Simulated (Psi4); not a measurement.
# CaO (Calcium monoxide) at PBE/cc-pVDZ (sweep point 3)

What is the vertical electron affinity of CaO (Calcium monoxide) at PBE/cc-pVDZ (sweep point 3)? 

The calculation is run with Psi4 1.11.

4 further runs of the same task are left out: 4 set aside as unsound or not needed.

## (1) Starting point

CaO: 2 atoms, total charge 0, spin state singlet. As SMILES, `[O]=[Ca]`. Geometry: a GFN2-xTB relaxation, a rough one for these elements and not checked as a minimum.

Bond lengths: O1–Ca2 1.846 Å.

## (2) A single-point energy at PBE/cc-pVDZ (sweep point 3)

File calc.inp:

```
memory 1.6 GB

molecule molecule1 {
  O      0.00000000     0.00000000     0.00000000
  Ca     0.00000000     0.00000000     3.48782971
  units au
  symmetry c1
}

set basis cc-pVDZ
set puream true
set scf_type pk
set dft_radial_points 35
set dft_spherical_points 110

result, w = energy("pbe", return_wfn=True)
print_variables()
```

Started as:

```
$ psi4 calc.inp calc.out -n 1
```

calc.out:

```text
[...]
  Running in c1 symmetry.
[...]
  Nuclear repulsion =   45.873799268714883
[...]
  Multiplicity = 1
[...]
  Nalpha       = 14
  Nbeta        = 14
[...]
    Number of basis functions: 41
[...]
   @RKS iter   1:  -751.88246223800468    7.10116e-02   2.81545e-02 DIIS/ADIIS
[...]
   @RKS iter  10:  -752.51680100009219   -8.59452e-07   2.04750e-07 DIIS
[...]
    Orbital Energies [Eh]
    ---------------------
    Doubly Occupied:
       1A   -144.206530     2A    -18.631324     3A    -14.936474
       4A    -12.136669     5A    -12.136669     6A    -12.134234
       7A     -1.589822     8A     -0.923563     9A     -0.915507
      10A     -0.915507    11A     -0.642404    12A     -0.144692
      13A     -0.144692    14A     -0.140901
[...]
  @RKS Final Energy:  -752.51680100009219
   => Energetics <=
    Nuclear Repulsion Energy =             45.8737992687148832
    One-Electron Energy =               -1126.0682152681956723
    Two-Electron Energy =                 372.2365531796559708
    DFT Exchange-Correlation Energy =     -44.5589381802674680
    Empirical Dispersion Energy =           0.0000000000000000
    VV10 Nonlocal Energy =                  0.0000000000000000
    Total Energy =                       -752.5168010000921868
[...]
 Multipole Moments:
 ------------------------------------------------------------------------------------
     Multipole            Electronic (a.u.)      Nuclear  (a.u.)        Total (a.u.)
 ------------------------------------------------------------------------------------
 L = 1.  Multiply by 2.5417464519 to convert [e a0] to [Debye]
 Dipole X            :         -0.0000000            0.0000000           -0.0000000
 Dipole Y            :         -0.0000000            0.0000000           -0.0000000
 Dipole Z            :          2.9544484            0.0123143            2.9667627
 Magnitude           :                                                    2.9667627
[...]
```

Wall time 2.5 s (1 thread of AMD EPYC 9R45 (Zen 5), shared host); peak memory 0.4 GiB.

## (3) The doublet anion at the same level

File job.dat:

```
memory 1.6 GB

molecule geom {
  -1 2
  O      0.00000000     0.00000000     0.00000000
  Ca     0.00000000     0.00000000     3.48782971
  units au
  symmetry c1
}

set globals {
  reference            uks
  puream               true
  scf_type             pk
  dft_radial_points    35
  dft_spherical_points 110
  maxiter              150
}

result, w = energy('pbe/cc-pVDZ', return_wfn=True)
```

Started as:

```
$ psi4 -n 1 job.dat job.out
```

job.out:

```text
[...]
  Running in c1 symmetry.
[...]
  Nuclear repulsion =   45.873799268714883
[...]
  Multiplicity = 2
[...]
  Nalpha       = 15
  Nbeta        = 14
[...]
    Number of basis functions: 41
[...]
   @UKS iter   1:  -751.87814124929525    7.53326e-02   2.81988e-02 ADIIS/DIIS
[...]
   @UKS iter  12:  -752.54292803773308   -9.95635e-09   2.47127e-07 DIIS
[...]
   @S^2 Observed:                7.506966801E-01
[...]
    Orbital Energies [Eh]
    ---------------------
    Alpha Occupied:
       1A   -144.022393     2A    -18.468135     3A    -14.756323
       4A    -11.956284     5A    -11.956284     6A    -11.953366
       7A     -1.411212     8A     -0.747061     9A     -0.736333
      10A     -0.736333    11A     -0.481180    12A      0.014037
      13A      0.014037    14A      0.016492    15A      0.040395
    Alpha Virtual:
      16A      0.086019    17A      0.086019    18A      0.113522
      19A      0.153814    20A      0.153824    21A      0.191886
      22A      0.205016    23A      0.205016    24A      0.205678
      25A      0.269446    26A      0.269446    27A      0.271368
[...]
  @UKS Final Energy:  -752.54292803773308
   => Energetics <=
    Nuclear Repulsion Energy =             45.8737992687148832
    One-Electron Energy =               -1130.9470333514800586
    Two-Electron Energy =                 377.1990634379801577
    DFT Exchange-Correlation Energy =     -44.6687573929480877
    Empirical Dispersion Energy =           0.0000000000000000
    VV10 Nonlocal Energy =                  0.0000000000000000
    Total Energy =                       -752.5429280377330770
[...]
 Multipole Moments:
 ------------------------------------------------------------------------------------
     Multipole            Electronic (a.u.)      Nuclear  (a.u.)        Total (a.u.)
 ------------------------------------------------------------------------------------
 L = 1.  Multiply by 2.5417464519 to convert [e a0] to [Debye]
 Dipole X            :         -0.0000000            0.0000000           -0.0000000
 Dipole Y            :         -0.0000000            0.0000000           -0.0000000
 Dipole Z            :          0.4306110            0.0123143            0.4429253
 Magnitude           :                                                    0.4429253
[...]
```

Run time: 2.9 s. Hardware: 1 thread of AMD EPYC 9R45 (Zen 5), shared host; peak memory 0.4 GiB.

## (4) Outcome

At PBE/cc-pVDZ (sweep point 3):

| quantity | value |
| --- | --- |
| singlet CaO: total energy | -752.51680 Eh |
| singlet CaO: dipole moment | 7.54 D |
| singlet CaO: HOMO energy | -3.83 eV |
| singlet CaO: LUMO energy | -2.49 eV |
| singlet CaO: HOMO–LUMO gap | 1.35 eV |
| doublet anion: total energy | -752.54293 Eh |
| doublet anion: HOMO energy (highest over α and β) | 1.10 eV |
| doublet anion: LUMO energy (lowest over α and β) | 1.65 eV |
| doublet anion: ⟨S²⟩ | 0.751 |
| vertical electron affinity (to the doublet anion) | 0.711 eV |

What this shows: At fixed nuclei the extra electron is bound by 0.71 eV (16.4 kcal/mol). The basis has no diffuse functions, so the error can be as large as this value. The HOMO (doublet anion) lies at positive energy, 1.10 eV, as semi-local functionals often give for anions; only total energies tell whether the electron is bound.
